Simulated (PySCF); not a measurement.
# C₂H₇AlFN: core binding energies at several levels of theory, part 3 of 3

PySCF 2.14.0. Atoms count from 0. Earlier steps stand in the parts before.

### 9 Core-electron binding energies: SCAN, X2C

The job: settings as JSON, then the geometry in Å.

```
{"job": {"kind": "xps", "basis": "def2-TZVP"}, "charge": 0, "multiplicity": 1}
C     -0.882022    -1.104792    -0.048838
N      0.062389    -0.017348     0.001573
C     -0.553218     1.286493    -0.049372
Al     1.811453    -0.274670     0.122188
F      2.775978     1.084903     0.162017
H     -1.481100    -1.089791    -0.980757
H     -0.366253    -2.077829    -0.004899
H     -1.598297    -1.071849     0.795920
H     -1.140920     1.428091    -0.977740
H     -1.246272     1.448364     0.799778
H      0.209961     2.078473    -0.012755
H      2.445508    -1.713031     0.186678
```

With the program's defaults for keys left out, this is: delta-SCF UKS SCAN, def2-TZVP on the ionised atom, pcseg-1 elsewhere, spin-free X2C.

What it wrote:

```text
ground state, core basis on atom 0 (C), 126 functions
  cycle   1  E = -477.83509334  |g| = 7.17e-01
  cycle   2  E = -477.54443949  |g| = 1.41e+00
  cycle   3  E = -477.93754639  |g| = 1.07e-01
  cycle   4  E = -477.93992122  |g| = 5.30e-02
  cycle   5  E = -477.94043676  |g| = 1.99e-02
  cycle   6  E = -477.94050713  |g| = 7.58e-03
  cycle   7  E = -477.94052185  |g| = 1.02e-03
  cycle   8  E = -477.94052029  |g| = 3.43e-04
  E(ground) = -477.97378036 Eh
hole in C 1s of atom 0
  cycle   1  E = -466.67109831  |g| = 1.47e+00
  cycle   2  E = -466.02397718  |g| = 1.68e+00
  cycle   3  E = -467.15002436  |g| = 3.74e-01
  cycle   4  E = -467.20476507  |g| = 1.23e-01
  cycle   5  E = -467.20940357  |g| = 5.92e-02
  cycle   6  E = -467.21052033  |g| = 1.69e-02
  cycle   7  E = -467.21065124  |g| = 5.16e-03
  cycle   8  E = -467.21067255  |g| = 2.83e-03
  cycle   9  E = -467.21067974  |g| = 1.90e-03
  cycle  10  E = -467.21068177  |g| = 6.94e-04
  cycle  11  E = -467.21068186  |g| = 1.42e-04
  E(ion) = -467.24278379 Eh   <S^2> = 0.7694   hole on atom = 1.000   binding energy = 292.005 eV
ground state, core basis on atom 1 (N), 126 functions
  cycle   1  E = -477.95383791  |g| = 2.03e-02
  cycle   2  E = -477.95383584  |g| = 2.04e-02
  cycle   3  E = -477.95393564  |g| = 4.90e-03
  cycle   4  E = -477.95393871  |g| = 2.55e-03
  cycle   5  E = -477.95394113  |g| = 8.23e-04
  cycle   6  E = -477.95394177  |g| = 1.49e-04
  E(ground) = -477.98572149 Eh
hole in N 1s of atom 1
  cycle   1  E = -462.37949590  |g| = 1.82e+00
  cycle   2  E = -461.62962974  |g| = 1.99e+00
  cycle   3  E = -462.98963721  |g| = 4.85e-01
  cycle   4  E = -463.06486221  |g| = 1.97e-01
  cycle   5  E = -463.07523316  |g| = 8.97e-02
  cycle   6  E = -463.07796238  |g| = 7.67e-03
  cycle   7  E = -463.07798968  |g| = 4.05e-03
  cycle   8  E = -463.07799978  |g| = 1.14e-03
  cycle   9  E = -463.07800058  |g| = 2.57e-04
  E(ion) = -463.10882687 Eh   <S^2> = 0.7652   hole on atom = 1.000   binding energy = 404.821 eV
ground state, core basis on atom 3 (Al), 128 functions
  cycle   1  E = -477.96963578  |g| = 4.91e-02
  cycle   2  E = -477.96928300  |g| = 6.74e-02
  cycle   3  E = -477.96996939  |g| = 1.47e-02
  cycle   4  E = -477.96999684  |g| = 1.34e-03
  cycle   5  E = -477.96999818  |g| = 9.79e-04
  cycle   6  E = -477.96999837  |g| = 2.89e-04
  E(ground) = -477.96798197 Eh
hole in Al 1s of atom 3
  cycle   1  E = -419.36553243  |g| = 2.90e+00
  cycle   2  E = -419.36489821  |g| = 1.75e+00
  cycle   3  E = -419.85440401  |g| = 8.62e-01
  cycle   4  E = -420.23681432  |g| = 2.40e-01
  cycle   5  E = -420.25811512  |g| = 9.66e-02
  cycle   6  E = -420.26338022  |g| = 3.48e-02
  cycle   7  E = -420.26398751  |g| = 1.34e-02
  cycle   8  E = -420.26403806  |g| = 7.53e-03
  cycle   9  E = -420.26407000  |g| = 2.08e-03
  cycle  10  E = -420.26408112  |g| = 1.62e-03
  cycle  11  E = -420.26410252  |g| = 1.17e-03
  cycle  12  E = -420.26412084  |g| = 8.51e-04
  cycle  13  E = -420.26412216  |g| = 4.82e-04
  E(ion) = -420.26667600 Eh   <S^2> = 0.7631   hole on atom = 1.000   binding energy = 1570.133 eV
hole in Al 2p of atom 3
  cycle   1  E = -474.71210383  |g| = 1.04e+00
  cycle   2  E = -474.52092743  |g| = 9.72e-01
  cycle   3  E = -474.80452900  |g| = 5.48e-01
  cycle   4  E = -474.96475522  |g| = 1.09e-01
  cycle   5  E = -474.97029475  |g| = 5.64e-02
  cycle   6  E = -474.97101087  |g| = 4.00e-02
  cycle   7  E = -474.97183462  |g| = 1.16e-02
  cycle   8  E = -474.97194601  |g| = 5.73e-03
  cycle   9  E = -474.97202915  |g| = 3.42e-03
  cycle  10  E = -474.97209320  |g| = 2.27e-03
  cycle  11  E = -474.97210816  |g| = 5.66e-04
  cycle  12  E = -474.97210749  |g| = 2.52e-04
  E(ion) = -474.97814707 Eh   <S^2> = 0.7910   hole on atom = 1.004   binding energy = 81.358 eV
  2p3/2 = 80.962 eV   2p1/2 = 81.479 eV
ground state, core basis on atom 4 (F), 126 functions
  cycle   1  E = -477.98007614  |g| = 8.79e-02
  cycle   2  E = -477.97772340  |g| = 1.54e-01
  cycle   3  E = -477.98094377  |g| = 1.26e-02
  cycle   4  E = -477.98096656  |g| = 5.27e-03
  cycle   5  E = -477.98097145  |g| = 1.44e-03
  cycle   6  E = -477.98097040  |g| = 1.20e-04
  E(ground) = -478.01614431 Eh
hole in F 1s of atom 4
  cycle   1  E = -451.67756999  |g| = 2.46e+00
  cycle   2  E = -451.71432403  |g| = 1.80e+00
  cycle   3  E = -452.45864563  |g| = 4.24e-01
  cycle   4  E = -452.37144868  |g| = 5.51e-01
  cycle   5  E = -452.53590963  |g| = 4.69e-02
  cycle   6  E = -452.53720546  |g| = 2.02e-02
  cycle   7  E = -452.53740462  |g| = 6.10e-03
  cycle   8  E = -452.53742677  |g| = 1.12e-03
  cycle   9  E = -452.53742786  |g| = 2.86e-04
  E(ion) = -452.57964469 Eh   <S^2> = 0.7559   hole on atom = 1.000   binding energy = 692.162 eV
```

Wall time 25 s (1 thread of Arm Neoverse V1, shared host); peak memory 0.55 GiB.

The holes in one table. −ε is the ground-state orbital energy:

```
       hole  stands for                  environment  ΔSCF (eV; 2p as the shell's mean)  −ε (eV)   ⟨S²⟩
  C1s on C0      C0, C2    methyl carbon bonded to N                             292.01    274.3  0.769
  N1s on N1          N1   nitrogen bonded to 2 C, Al                             404.82    385.6  0.765
Al1s on Al3         Al3  aluminium bonded to F, N, H                            1570.13   1519.0  0.763
Al2p on Al3         Al3  aluminium bonded to F, N, H                              81.13     70.9  0.791
  F1s on F4          F4        fluorine bonded to Al                             692.16    665.4  0.756
```

Each hole run stands for the others of its class of like atoms.

With the spin-orbit splitting: Al3 2p3/2 80.96, 2p1/2 81.48 eV. The table gives each 2p level as the mean over the whole 2p shell (two parts 2p3/2, one part 2p1/2), which differs a little from the single hole in the log.

### 10 X-ray photoelectron lines: SCAN, non-relativistic

The job, as its differences from that of step 9:

```diff
@@ -1,2 +1,2 @@
-{"job": {"kind": "xps", "basis": "def2-TZVP"}, "charge": 0, "multiplicity": 1}
+{"job": {"kind": "xps", "x2c": false}, "charge": 0, "multiplicity": 1}
 C     -0.882022    -1.104792    -0.048838
```

With the program's defaults for keys left out, this is: delta-SCF UKS SCAN, pcX-2 on the ionised atom, pcseg-1 elsewhere, non-relativistic.

What it wrote:

```text
ground state, core basis on atom 0 (C), 140 functions
  cycle   1  E = -477.29632768  |g| = 7.13e-01
  cycle   2  E = -477.01480795  |g| = 1.39e+00
  cycle   3  E = -477.39704213  |g| = 1.08e-01
  cycle   4  E = -477.39935124  |g| = 5.53e-02
  cycle   5  E = -477.39991209  |g| = 2.02e-02
  cycle   6  E = -477.39998412  |g| = 7.72e-03
  cycle   7  E = -477.39999981  |g| = 1.01e-03
  cycle   8  E = -477.40000021  |g| = 3.35e-04
  E(ground) = -477.43282783 Eh
hole in C 1s of atom 0
  cycle   1  E = -466.13247324  |g| = 1.50e+00
  cycle   2  E = -465.42596597  |g| = 1.85e+00
  cycle   3  E = -466.64458929  |g| = 3.29e-01
  cycle   4  E = -466.68175853  |g| = 1.26e-01
  cycle   5  E = -466.68628215  |g| = 6.60e-02
  cycle   6  E = -466.68763707  |g| = 1.72e-02
  cycle   7  E = -466.68775246  |g| = 7.14e-03
  cycle   8  E = -466.68778596  |g| = 2.83e-03
  cycle   9  E = -466.68779091  |g| = 2.01e-03
  cycle  10  E = -466.68779216  |g| = 9.76e-04
  cycle  11  E = -466.68779340  |g| = 1.21e-04
  E(ion) = -466.71975408 Eh   <S^2> = 0.7711   hole on atom = 1.000   binding energy = 291.518 eV
ground state, core basis on atom 1 (N), 140 functions
  cycle   1  E = -477.41482827  |g| = 4.82e-02
  cycle   2  E = -477.41478964  |g| = 2.55e-02
  cycle   3  E = -477.41480839  |g| = 2.43e-02
  cycle   4  E = -477.41492313  |g| = 6.01e-03
  cycle   5  E = -477.41493170  |g| = 9.42e-04
  cycle   6  E = -477.41493177  |g| = 2.18e-04
  E(ground) = -477.44634649 Eh
hole in N 1s of atom 1
  cycle   1  E = -461.84850841  |g| = 1.87e+00
  cycle   2  E = -461.05519530  |g| = 2.19e+00
  cycle   3  E = -462.51018880  |g| = 4.12e-01
  cycle   4  E = -462.55443036  |g| = 2.01e-01
  cycle   5  E = -462.56562231  |g| = 8.63e-02
  cycle   6  E = -462.56808137  |g| = 9.56e-03
  cycle   7  E = -462.56811838  |g| = 4.90e-03
  cycle   8  E = -462.56813107  |g| = 1.25e-03
  cycle   9  E = -462.56813319  |g| = 3.19e-04
  E(ion) = -462.59883756 Eh   <S^2> = 0.7662   hole on atom = 1.000   binding energy = 404.021 eV
ground state, core basis on atom 3 (Al), 151 functions
  cycle   1  E = -477.43919814  |g| = 3.98e-02
  cycle   2  E = -477.43925112  |g| = 2.96e-02
  cycle   3  E = -477.43936348  |g| = 1.47e-02
  cycle   4  E = -477.43939336  |g| = 4.81e-03
  cycle   5  E = -477.43939893  |g| = 9.78e-04
  cycle   6  E = -477.43939803  |g| = 3.92e-04
  E(ground) = -477.43773837 Eh
hole in Al 1s of atom 3
  cycle   1  E = -418.97563483  |g| = 3.95e+00
  cycle   2  E = -418.93880990  |g| = 2.07e+00
  cycle   3  E = -419.46007753  |g| = 9.74e-01
  cycle   4  E = -419.86748536  |g| = 4.47e-01
  cycle   5  E = -419.94794309  |g| = 1.33e-01
  cycle   6  E = -419.95428802  |g| = 7.92e-02
  cycle   7  E = -419.95660731  |g| = 2.74e-02
  cycle   8  E = -419.95689748  |g| = 7.64e-03
  cycle   9  E = -419.95693407  |g| = 2.13e-03
  cycle  10  E = -419.95694506  |g| = 1.59e-03
  cycle  11  E = -419.95695887  |g| = 1.20e-03
  cycle  12  E = -419.95697740  |g| = 9.13e-04
  cycle  13  E = -419.95697705  |g| = 2.96e-04
  E(ion) = -419.95838346 Eh   <S^2> = 0.7616   hole on atom = 1.000   binding energy = 1564.093 eV
hole in Al 2p of atom 3
  cycle   1  E = -474.18762338  |g| = 1.06e+00
  cycle   2  E = -473.96785006  |g| = 1.06e+00
  cycle   3  E = -474.29571466  |g| = 5.36e-01
  cycle   4  E = -474.44547932  |g| = 1.27e-01
  cycle   5  E = -474.45112375  |g| = 6.99e-02
  cycle   6  E = -474.45239562  |g| = 4.44e-02
  cycle   7  E = -474.45340136  |g| = 1.14e-02
  cycle   8  E = -474.45350705  |g| = 5.48e-03
  cycle   9  E = -474.45356842  |g| = 3.49e-03
  cycle  10  E = -474.45362879  |g| = 2.42e-03
  cycle  11  E = -474.45364470  |g| = 6.41e-04
  cycle  12  E = -474.45364534  |g| = 2.86e-04
  E(ion) = -474.45961278 Eh   <S^2> = 0.7903   hole on atom = 1.003   binding energy = 81.039 eV
  2p3/2 = 80.643 eV   2p1/2 = 81.161 eV
ground state, core basis on atom 4 (F), 140 functions
  cycle   1  E = -477.44044565  |g| = 7.23e-02
  cycle   2  E = -477.43958800  |g| = 9.19e-02
  cycle   3  E = -477.44068861  |g| = 2.66e-02
  cycle   4  E = -477.44078842  |g| = 5.19e-03
  cycle   5  E = -477.44079395  |g| = 1.74e-03
  cycle   6  E = -477.44079547  |g| = 1.43e-04
  E(ground) = -477.47645007 Eh
hole in F 1s of atom 4
  cycle   1  E = -451.16331101  |g| = 2.57e+00
  cycle   2  E = -451.17192150  |g| = 2.08e+00
  cycle   3  E = -451.98504253  |g| = 3.86e-01
  cycle   4  E = -451.86068928  |g| = 5.84e-01
  cycle   5  E = -452.04744676  |g| = 4.53e-02
  cycle   6  E = -452.04864449  |g| = 2.25e-02
  cycle   7  E = -452.04889757  |g| = 6.43e-03
  cycle   8  E = -452.04892360  |g| = 1.17e-03
  cycle   9  E = -452.04892409  |g| = 3.04e-04
  E(ion) = -452.09200304 Eh   <S^2> = 0.7565   hole on atom = 1.000   binding energy = 690.746 eV
```

It took 27 s on 1 thread of Arm Neoverse V1, shared host; peak memory 0.55 GiB.

The holes in one table. −ε is the ground-state orbital energy:

```csv
hole,stands for,environment,ΔSCF (eV; 2p as the shell's mean),−ε (eV),⟨S²⟩
C1s on C0,"C0, C2",methyl carbon bonded to N,291.52,274.3,0.771
N1s on N1,N1,"nitrogen bonded to 2 C, Al",404.02,385.5,0.766
Al1s on Al3,Al3,"aluminium bonded to F, N, H",1564.09,1515.1,0.762
Al2p on Al3,Al3,"aluminium bonded to F, N, H",80.82,70.8,0.790
F1s on F4,F4,fluorine bonded to Al,690.75,664.7,0.757
```

Each hole run stands for the others of its class of like atoms.

With the spin-orbit splitting: Al3 2p3/2 80.64, 2p1/2 81.16 eV. The table gives each 2p level as the mean over the whole 2p shell (two parts 2p3/2, one part 2p1/2), which differs a little from the single hole in the log.

### 11 What came out

What follows sums up all 3 parts.

```
                                           quantity                 value
                                        point group                    Cs
               rotational constants (main isotopes)  7.20, 2.53, 1.92 GHz
                   C1s binding energies, SCAN/pcX-2          C0 291.62 eV
                   N1s binding energies, SCAN/pcX-2          N1 404.23 eV
                  Al1s binding energies, SCAN/pcX-2        Al3 1567.25 eV
                  Al2p binding energies, SCAN/pcX-2          Al3 80.77 eV
                   F1s binding energies, SCAN/pcX-2          F4 691.39 eV
                  C1s binding energies, B3LYP/pcX-2          C0 291.70 eV
                  N1s binding energies, B3LYP/pcX-2          N1 404.14 eV
                 Al1s binding energies, B3LYP/pcX-2        Al3 1566.20 eV
                 Al2p binding energies, B3LYP/pcX-2          Al3 80.94 eV
                  F1s binding energies, B3LYP/pcX-2          F4 691.13 eV
                   C1s binding energies, PBE0/pcX-2          C0 291.12 eV
                   N1s binding energies, PBE0/pcX-2          N1 403.74 eV
                  Al1s binding energies, PBE0/pcX-2        Al3 1565.39 eV
                  Al2p binding energies, PBE0/pcX-2          Al3 80.66 eV
                   F1s binding energies, PBE0/pcX-2          F4 690.47 eV
                    C1s binding energies, PBE/pcX-2          C0 290.74 eV
                    N1s binding energies, PBE/pcX-2          N1 403.47 eV
                   Al1s binding energies, PBE/pcX-2        Al3 1564.26 eV
                   Al2p binding energies, PBE/pcX-2          Al3 80.27 eV
                    F1s binding energies, PBE/pcX-2          F4 690.21 eV
                     C1s binding energies, HF/pcX-2          C0 291.51 eV
                     N1s binding energies, HF/pcX-2          N1 403.61 eV
                    Al1s binding energies, HF/pcX-2        Al3 1568.11 eV
                    Al2p binding energies, HF/pcX-2          Al3 80.36 eV
                     F1s binding energies, HF/pcX-2          F4 690.64 eV
                   C1s binding energies, SCAN/pcX-1          C0 291.63 eV
                   N1s binding energies, SCAN/pcX-1          N1 404.25 eV
                  Al1s binding energies, SCAN/pcX-1        Al3 1567.43 eV
                  Al2p binding energies, SCAN/pcX-1          Al3 81.00 eV
                   F1s binding energies, SCAN/pcX-1          F4 691.54 eV
               C1s binding energies, SCAN/def2-TZVP          C0 292.01 eV
               N1s binding energies, SCAN/def2-TZVP          N1 404.82 eV
              Al1s binding energies, SCAN/def2-TZVP        Al3 1570.13 eV
              Al2p binding energies, SCAN/def2-TZVP          Al3 81.13 eV
               F1s binding energies, SCAN/def2-TZVP          F4 692.16 eV
 C1s binding energies, SCAN/pcX-2, non-relativistic          C0 291.52 eV
 N1s binding energies, SCAN/pcX-2, non-relativistic          N1 404.02 eV
Al1s binding energies, SCAN/pcX-2, non-relativistic        Al3 1564.09 eV
Al2p binding energies, SCAN/pcX-2, non-relativistic          Al3 80.82 eV
 F1s binding energies, SCAN/pcX-2, non-relativistic          F4 690.75 eV
```

In words: Single values in the summary come from the first run of each kind that ended normally (SCAN/pcX-2), which need not be the best level. Relaxing lowered the energy by 0.247 eV in 15 steps; the close pair that moved most is Al3–H11, from 1.505 to 1.573 Å. No frequency check was run at this level, so the end point may be a saddle.
